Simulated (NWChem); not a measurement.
C$_{4}$H$_{8}$S; SMILES C1CCSC1

```xyz
13

C     -0.2731     0.7113    -1.2761
C      0.2731    -0.7113    -1.2761
C     -0.1403    -1.3314     0.0528
S      0.0000     0.0000     1.3058
C      0.1403     1.3314     0.0528
H      0.0980     1.3035    -2.1279
H     -1.3735     0.6853    -1.3471
H     -0.0980    -1.3035    -2.1279
H      1.3735    -0.6853    -1.3471
H     -1.1807    -1.6914     0.0204
H      0.5032    -2.1730     0.3474
H      1.1807     1.6914     0.0204
H     -0.5032     2.1730     0.3474
```
Atoms are numbered in this order, from 1.

All runs: NWChem. Pople sets run with spherical d functions. Coordinates come from a PBE0/def2-SVP optimisation. Total energies compare along this basis series because the functional is fixed.

| level | basis functions | energy (Ha) | highest occupied level (eV) | orbital gap (eV) | dipole (D) |
|---|---|---|---|---|---|
| B3LYP/STO-3G | 37 | -549.1672 | -2.67 | 8.70 | 1.07 |
| B3LYP/3-21G | 65 | -552.6231 | -5.75 | 7.30 | 2.36 |
| B3LYP/6-31G* | 90 | -555.4304 | -5.73 | 6.88 | 2.17 |
| B3LYP/6-31+G* | 110 | -555.4360 | -5.90 | 5.93 | 2.22 |
| B3LYP/def2-SVP | 114 | -555.2118 | -5.73 | 6.95 | 1.90 |
| B3LYP/def2-SVPD | 171 | -555.2290 | -5.95 | 6.25 | 2.13 |
| B3LYP/def2-TZVP | 209 | -555.5257 | -5.89 | [?] | [?] |
| B3LYP/6-311++G** | 174 | -555.5066 | -5.93 | 5.59 | 2.16 |

Task: Some entries are withheld; supply them.

Result: 
- B3LYP/def2-TZVP, orbital gap (eV): 6.56
- B3LYP/def2-TZVP, dipole (D): 2.04
